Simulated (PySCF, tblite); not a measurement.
**C4H10GaGeN: geometry, infrared bands and NMR shifts**

Wanted: the infrared bands and NMR shifts of C4H10GaGeN (`C=[CH][GaH2-][N+]#C[CH2][GeH3]`), by calculation.

Computed with tblite 0.8.0 and PySCF 2.14.0, with density-fitted response routines of our own, on a single molecule in the gas phase. Atoms count from 0, in the outputs and in this text.

### Step 1. The molecule as given

17 atoms, charge 0, multiplicity 1; geometry from: force field or distance geometry start.

Bonds of the start (Å): C0–C1 1.32, C1–Ga2 1.99, Ga2–N3 1.88, N3–C4 1.16, C4–C5 1.47, C5–Ge6 1.95, C0–H7 1.09, C0–H8 1.09, C1–H9 1.08, Ga2–H10 1.61, Ga2–H11 1.60, C5–H12 1.10, C5–H13 1.11, Ge6–H14 1.55, Ge6–H15 1.56, Ge6–H16 1.54.

### Step 2. Relaxing the molecule with GFN2-xTB

The job: settings as JSON, then the geometry in Å.

```
{"job": {"kind": "relax", "xc": "GFN2-xTB", "basis": "xTB"}, "charge": 0, "multiplicity": 1}
C      2.263100     1.960800    -0.200200
C      2.744900     0.785400    -0.569900
Ga     2.239100    -0.879100     0.392500
N      0.377300    -1.079600     0.271700
C     -0.771600    -1.208500     0.217800
C     -2.227800    -1.353500     0.118300
Ge    -3.018800     0.374700    -0.298500
H      2.554500     2.866500    -0.728300
H      1.559100     2.040600     0.627200
H      3.442000     0.711900    -1.385100
H      2.955700    -2.140900    -0.293800
H      2.661400    -0.767400     1.936900
H     -2.478500    -2.077200    -0.669700
H     -2.614400    -1.719600     1.087800
H     -4.562100     0.226800    -0.387100
H     -2.668200     1.386000     0.835800
H     -2.462800     0.885200    -1.645600
```

Started as:

```
$ OMP_NUM_THREADS=1 python probes_run.py task.json out
```

This one command runs all jobs of the session in turn.

Output:

```text
step      E/eV     max force
  0    -533.04903    1.986
  1    -533.24156    1.404
  2    -533.31766    3.585
  3    -533.34227    3.407
  4    -533.40002    0.747
  5    -533.41690    0.377
  6    -533.43764    0.774
  7    -533.45482    0.574
  8    -533.47407    0.531
  9    -533.48880    0.352
 10    -533.49849    0.398
 11    -533.50509    0.232
 12    -533.50923    0.168
 13    -533.51319    0.186
 14    -533.51672    0.209
 15    -533.51963    0.141
 16    -533.52199    0.098
 17    -533.52368    0.131
 18    -533.52492    0.131
 19    -533.52614    0.083
 20    -533.52728    0.089
 21    -533.52811    0.078
 22    -533.52869    0.060
 23    -533.52931    0.060
 24    -533.53016    0.078
 25    -533.53105    0.079
 26    -533.53163    0.050
 27    -533.53192    0.039
 28    -533.53215    0.035
 29    -533.53247    0.048
 30    -533.53283    0.052
 31    -533.53315    0.043
 32    -533.53343    0.041
 33    -533.53372    0.042
 34    -533.53406    0.050
 35    -533.53438    0.056
 36    -533.53465    0.042
 37    -533.53488    0.040
 38    -533.53510    0.039
 39    -533.53529    0.040
 40    -533.53543    0.033
 41    -533.53555    0.031
 42    -533.53568    0.035
 43    -533.53586    0.038
 44    -533.53608    0.049
 45    -533.53634    0.042
 46    -533.53659    0.041
 47    -533.53683    0.039
 48    -533.53709    0.048
 49    -533.53746    0.061
 50    -533.53802    0.059
 51    -533.53873    0.078
 52    -533.53943    0.066
 53    -533.54006    0.049
 54    -533.54068    0.059
 55    -533.54148    0.072
 56    -533.54255    0.086
 57    -533.54374    0.082
 58    -533.54496    0.075
 59    -533.54620    0.088
 60    -533.54675    0.156
 61    -533.54814    0.085
 62    -533.54873    0.059
 63    -533.54931    0.061
 64    -533.54951    0.045
 65    -533.54996    0.047
 66    -533.55029    0.038
 67    -533.55061    0.044
 68    -533.55107    0.081
 69    -533.55170    0.112
 70    -533.55235    0.118
 71    -533.55283    0.078
 72    -533.55318    0.054
 73    -533.55354    0.070
 74    -533.55404    0.112
 75    -533.55466    0.131
 76    -533.55528    0.103
 77    -533.55584    0.062
 78    -533.55641    0.089
 79    -533.55712    0.215
 80    -533.55820    0.218
 81    -533.55992    0.156
 82    -533.56148    0.078
 83    -533.56245    0.140
 84    -533.56395    0.217
 85    -533.56543    0.236
 86    -533.56656    0.122
 87    -533.56738    0.113
 88    -533.56821    0.088
 89    -533.56920    0.109
 90    -533.56992    0.057
 91    -533.57061    0.066
 92    -533.57101    0.050
 93    -533.57130    0.053
 94    -533.57159    0.057
 95    -533.57187    0.041
 96    -533.57208    0.056
 97    -533.57226    0.030
 98    -533.57251    0.040
 99    -533.57289    0.051
100    -533.57321    0.054
101    -533.57349    0.035
102    -533.57372    0.033
103    -533.57395    0.037
104    -533.57425    0.040
105    -533.57457    0.039
106    -533.57488    0.037
107    -533.57514    0.048
108    -533.57539    0.055
109    -533.57567    0.054
110    -533.57610    0.044
111    -533.57642    0.037
112    -533.57663    0.034
113    -533.57682    0.042
114    -533.57705    0.041
115    -533.57773    0.047
116    -533.57820    0.055
117    -533.57896    0.060
118    -533.57954    0.059
119    -533.57995    0.035
120    -533.58016    0.032
121    -533.58035    0.036
122    -533.58058    0.034
123    -533.58089    0.049
124    -533.58131    0.050
125    -533.58175    0.053
126    -533.58209    0.042
127    -533.58228    0.036
128    -533.58242    0.032
129    -533.58255    0.029
130    -533.58271    0.026
131    -533.58290    0.039
132    -533.58316    0.051
133    -533.58347    0.049
134    -533.58383    0.061
135    -533.58430    0.084
136    -533.58503    0.085
137    -533.58625    0.100
138    -533.58810    0.139
139    -533.59018    0.145
140    -533.59202    0.131
141    -533.59236    0.234
142    -533.59362    0.113
143    -533.59462    0.177
144    -533.59560    0.059
145    -533.59693    0.214
146    -533.59753    0.109
147    -533.59789    0.117
148    -533.59820    0.040
149    -533.59851    0.037
150    -533.59871    0.034
151    -533.59888    0.043
152    -533.59914    0.045
153    -533.59945    0.049
154    -533.59981    0.077
155    -533.60017    0.052
156    -533.60050    0.059
157    -533.60073    0.026
158    -533.60083    0.024
159    -533.60089    0.017
160    -533.60096    0.021
161    -533.60107    0.032
162    -533.60123    0.043
163    -533.60148    0.055
164    -533.60176    0.051
165    -533.60207    0.040
166    -533.60241    0.039
167    -533.60277    0.055
168    -533.60318    0.057
169    -533.60369    0.063
170    -533.60436    0.062
171    -533.60519    0.083
172    -533.60605    0.082
173    -533.60689    0.078
174    -533.60766    0.063
175    -533.60832    0.103
176    -533.60907    0.101
177    -533.60981    0.051
178    -533.60960    0.148
179    -533.61027    0.058
180    -533.61040    0.031
181    -533.61059    0.023
182    -533.61065    0.018
183    -533.61071    0.017
184    -533.61079    0.019
185    -533.61091    0.024
186    -533.61103    0.037
187    -533.61113    0.019
188    -533.61120    0.024
189    -533.61125    0.023
190    -533.61130    0.028
191    -533.61136    0.027
192    -533.61143    0.025
193    -533.61153    0.029
194    -533.61163    0.030
195    -533.61173    0.032
196    -533.61189    0.060
197    -533.61201    0.056
198    -533.61241    0.074
199    -533.61277    0.057
200    -533.61360    0.076
201    -533.61368    0.072
202    -533.61405    0.037
203    -533.61432    0.071
204    -533.61458    0.048
205    -533.61489    0.027
206    -533.61505    0.027
207    -533.61522    0.021
208    -533.61536    0.017
209    -533.61543    0.016
210    -533.61550    0.022
211    -533.61557    0.021
212    -533.61563    0.019
213    -533.61568    0.025
214    -533.61572    0.020
215    -533.61576    0.016
216    -533.61578    0.013
217    -533.61580    0.007
```

Relaxation path: (not every step is listed)

```tsv
step	energy from step 0 (eV)	largest force (eV/Å)
0	0.0000	1.9859
1	-0.1925	1.4036
2	-0.2686	3.5851
3	-0.2932	3.4068
4	-0.3510	0.7473
5	-0.3679	0.3773
6	-0.3886	0.7735
7	-0.4058	0.5741
8	-0.4250	0.5312
28	-0.4831	0.0349
48	-0.4881	0.0481
68	-0.5020	0.0814
88	-0.5192	0.0879
108	-0.5264	0.0554
128	-0.5334	0.0323
148	-0.5492	0.0399
168	-0.5541	0.0568
188	-0.5622	0.0237
208	-0.5663	0.0169
212	-0.5666	0.0189
213	-0.5666	0.0254
214	-0.5667	0.0195
215	-0.5667	0.0164
216	-0.5667	0.0128
217	-0.5668	0.0069
```

Close pairs (by a distance rule), those that changed most:

```tsv
bond	before (Å)	after (Å)	change (Å)
Ga2–N3	1.876	2.026	+0.149
Ge6–H15	1.560	1.486	-0.073
C5–Ge6	1.946	2.015	+0.069
Ga2–H10	1.605	1.544	-0.062
C4–C5	1.467	1.408	-0.059
Ge6–H16	1.544	1.486	-0.058
Ga2–H11	1.605	1.550	-0.055
Ge6–H14	1.553	1.499	-0.054
```

The final coordinates are the input of the step that follows.

### Step 3. Vibrational analysis with GFN2-xTB

The job: settings as JSON, then the geometry in Å.

```
{"job": {"kind": "ir", "xc": "GFN2-xTB", "basis": "xTB"}, "charge": 0, "multiplicity": 1}
C      1.307644     1.703422    -0.104061
C      1.978825     0.698498    -0.662702
Ga     2.393234    -0.931406     0.441834
N      0.544754    -1.758554     0.392583
C     -0.582936    -1.552177     0.279147
C     -1.944098    -1.235792     0.109525
Ge    -2.134255     0.703665    -0.401715
H      1.038387     2.618259    -0.623391
H      1.028534     1.662418     0.944888
H      2.261383     0.809180    -1.711728
H      3.223428    -2.100472    -0.129601
H      2.406269    -0.729339     1.978985
H     -2.370845    -1.855946    -0.682077
H     -2.488681    -1.418522     1.038218
H     -3.602985     0.875820    -0.644274
H     -1.697575     1.559930     0.731882
H     -1.368082     0.963048    -1.648075
```

Output:

```text
mode    cm-1     km/mol
  1      18.6      1.87
  2      27.7      0.90
  3      64.5      2.61
  4      68.9      2.79
  5     100.0      0.71
  6     155.4      2.02
  7     166.0      3.20
  8     179.4      1.59
  9     223.4     19.93
 10     351.1      4.78
 11     384.6     49.72
 12     405.3     46.34
 13     414.3     52.02
 14     459.9     21.30
 15     473.0     30.08
 16     493.2     74.29
 17     518.6     48.09
 18     581.6    274.30
 19     605.1    112.04
 20     709.6    312.20
 21     725.5    146.31
 22     740.7    317.58
 23     823.2    100.54
 24     837.3     86.37
 25     901.7     26.90
 26     975.4     15.13
 27    1031.6      5.64
 28    1039.6      7.68
 29    1047.5      1.27
 30    1120.9    137.02
 31    1245.6     11.66
 32    1365.0     14.69
 33    1400.8      0.33
 34    1613.7     13.33
 35    1683.0    171.39
 36    1758.9    513.25
 37    2007.3    144.13
 38    2109.3    317.96
 39    2147.3    328.98
 40    2330.1    403.92
 41    2926.4     70.98
 42    2946.9      2.30
 43    2952.7      1.96
 44    2983.6     41.22
 45    2993.9     88.95
```

Which atoms move in the most intense modes:

```tsv
cm⁻¹	km/mol	atoms
582	274.3	H11 55 %, H10 31 %
710	312.2	H11 50 %, H10 46 %
741	317.6	H14 36 %, H16 31 %, H15 27 %
1683	171.4	H11 73 %, H10 22 %
1759	513.2	H10 75 %, H11 23 %
2109	318.0	H15 43 %, H16 34 %, H14 22 %
2147	329.0	H16 54 %, H15 44 %
2330	403.9	C4 61 %, N3 38 %
```

### Step 4. Nuclear shieldings: PBE0/pcSseg-1

Settings changed since step 3:

```diff
@@ -1,2 +1,2 @@
-{"job": {"kind": "ir", "xc": "GFN2-xTB", "basis": "xTB"}, "charge": 0, "multiplicity": 1}
+{"job": {"kind": "nmr", "xc": "PBE0", "basis": "pcSseg-1"}, "charge": 0, "multiplicity": 1}
 C      1.307644     1.703422    -0.104061
```

With the program's defaults for keys left out, this is: GIAO PBE0/pcSseg-1 NMR shielding, non-relativistic, gas phase.

Output:

```text
coarse grid: 65392 points
cycle   1  E = -4213.6099167996  dE = -6.126e-01  |g| = 1.312e+00  |ddm| = 3.905e+00
cycle   2  E = -4213.4420366360  dE =  1.679e-01  |g| = 1.580e+00  |ddm| = 1.424e+00
cycle   3  E = -4213.7181634998  dE = -2.761e-01  |g| = 4.461e-01  |ddm| = 1.024e+00
cycle   4  E = -4213.7576991556  dE = -3.954e-02  |g| = 1.215e-01  |ddm| = 3.018e-01
cycle   5  E = -4213.7602475642  dE = -2.548e-03  |g| = 2.029e-02  |ddm| = 8.366e-02
cycle   6  E = -4213.7603012216  dE = -5.366e-05  |g| = 6.254e-03  |ddm| = 1.500e-02
cycle   7  E = -4213.7603067743  dE = -5.553e-06  |g| = 2.196e-03  |ddm| = 5.612e-03
final grid: 135872 points
cycle   8  E = -4213.7603020193  dE =  2.498e-06  |g| = 3.929e-03  |ddm| = 5.447e-03
cycle   9  E = -4213.7602925761  dE =  9.443e-06  |g| = 7.280e-03  |ddm| = 8.282e-03
cycle  10  E = -4213.7603057932  dE = -1.322e-05  |g| = 6.565e-04  |ddm| = 5.404e-03
cycle  11  E = -4213.7603058768  dE = -8.365e-08  |g| = 1.007e-04  |ddm| = 3.887e-04
cycle  12  E = -4213.7603058791  dE = -2.212e-09  |g| = 2.060e-05  |ddm| = 7.929e-05
cycle  13  E = -4213.7603058791  dE = -5.366e-11  |g| = 3.918e-06  |ddm| = 1.458e-05
converged SCF energy = -4213.7603058791

GIAO shielding tensors (ppm)
atom      isotropic    diamagn.    paramagn.     s11        s22        s33       span
  0 C       41.476     258.210    -216.734    -85.913     55.491    154.851    240.763
  1 C       18.545     260.264    -241.719   -122.249     -3.359    181.244    303.493
  2 Ga    1513.079    2638.007   -1124.928   1417.131   1515.714   1606.392    189.261
  3 N       14.858     340.016    -325.159   -143.130   -115.678    303.380    446.509
  4 C       51.360     270.683    -219.324    -67.907    -51.024    273.011    340.918
  5 C      191.629     256.839     -65.210    181.596    184.188    209.103     27.507
  6 Ge    1549.783    2757.641   -1207.858   1468.269   1572.406   1608.675    140.405
  7 H       25.155      31.760      -6.604     21.378     26.278     27.811      6.433
  8 H       25.150      34.746      -9.597     20.074     26.322     29.053      8.979
  9 H       23.879      32.392      -8.513     19.349     25.787     26.502      7.153
 10 H       27.708      28.735      -1.026     21.357     22.868     38.900     17.542
 11 H       27.396      29.517      -2.121     21.424     23.637     37.127     15.703
 12 H       29.800      29.288       0.512     24.215     27.526     37.660     13.445
 13 H       29.781      29.478       0.303     24.341     27.464     37.538     13.197
 14 H       27.931      29.159      -1.228     21.357     22.227     40.209     18.852
 15 H       27.409      31.169      -3.760     21.136     23.277     37.813     16.677
 16 H       27.149      31.268      -4.119     20.514     23.452     37.482     16.969
```

It took 91 s on 1 thread of Arm Neoverse N1, shared host; peak memory 0.95 GiB.

The references, computed at this level on geometries of the same kind, shield at (ppm): ¹H TMS 31.72, ¹³C TMS 186.9, ¹⁵N NH3 267.7, ⁷³Ge GeMe4 1331. Their shielding less the atom's gives the shift. The references are single molecules in the gas phase, so shifts against H2O, NH3, PH3, H3PO4 or CFCl3 are not on the usual liquid scales and can be off by tens of ppm. Atoms listed in one row are averaged.

```tsv
atoms	environment	σ (ppm)	δ (ppm)
C1	alkene CH	18.5	168.4
C0	terminal =CH2 carbon	41.5	145.4
C4	nitrilium-type carbon	51.4	135.6
C5	sp3 CH2 bonded to Ge, α to a nitrile	191.6	-4.7
H9	hydrogen on an alkene CH	23.88	7.84
H8	hydrogen on a terminal =CH2 carbon	25.15	6.57
H7	hydrogen on a terminal =CH2 carbon	25.16	6.56
H14, H15, H16	hydrogen on a germanium bonded to C	27.50	4.22
H10, H11	hydrogen on a Ga bonded to C, N	27.55	4.16
H12, H13	hydrogen on an sp3 CH2 bonded to Ge, α to a nitrile	29.79	1.93
Ga2	Ga bonded to C, N, 2 H	1513	–
N3	donor nitrogen of a Lewis adduct	14.9	252.9
Ge6	germanium bonded to C, 3 H	1550	-219
```

The run also stored atomic charges by several schemes (e):

```tsv
atoms	Mulliken	IAO	Hirshfeld	ESP fit
C0	-0.21	-0.31	-0.12	-0.34
C1	-0.54	-0.40	-0.18	-0.31
Ga2	0.63	0.39	0.27	0.54
N3	-0.47	-0.17	-0.11	-0.32
C4	0.31	0.25	0.16	0.38
C5	-0.45	-0.54	-0.11	-0.41
Ge6	0.23	0.54	0.35	0.38
```

Mayer bond orders: C0–C1 1.95, C1–Ga2 0.73, Ga2–N3 0.28, N3–C4 2.71, C4–C5 1.06, C5–Ge6 0.82.

### Step 5. Results

| quantity | value |
| --- | --- |
| strongest single infrared mode (GFN2-xTB) | 1759 cm⁻¹, 513 km/mol |
| zero-point energy (GFN2-xTB) | 68.8 kcal/mol |
| ¹³C shifts against TMS (PBE0/pcSseg-1) | 168.4, 145.4, 135.6, -4.7 ppm |
| ¹H shifts against TMS (PBE0/pcSseg-1, means over atoms taken as alike) | 7.84, 6.57, 6.56, 4.22, 4.16, 1.93 ppm |
| ¹⁵N shifts against NH3 (PBE0/pcSseg-1) | 252.9 ppm |
| ⁷³Ge shifts against GeMe4 (PBE0/pcSseg-1) | -219 ppm |
| shieldings of Ga (PBE0/pcSseg-1) | Ga2 1513.1 ppm |

In words: The optimisation took 217 steps and gained 0.567 eV; among the close pairs (by a distance rule), Ga2–N3 changed most, from 1.876 to 2.026 Å. No mode is imaginary among the 45: a minimum at this level. The strongest single mode, at 1759 cm⁻¹, moves mainly H10. Unscaled tight-binding wavenumbers are off by several per cent, some by more. Its intensities can rank the bands wrongly. The most deshielded hydrogen is H9 (hydrogen on an alkene CH), at 7.84 ppm: attached to an sp2 carbon and in the plane of the double bond. At PBE0/pcSseg-1: Shielding is most anisotropic at N3 (span 447 ppm, paramagnetic term -325 ppm). Spin-orbit coupling is left out, which matters for shieldings and couplings at and beside the heavy atoms.
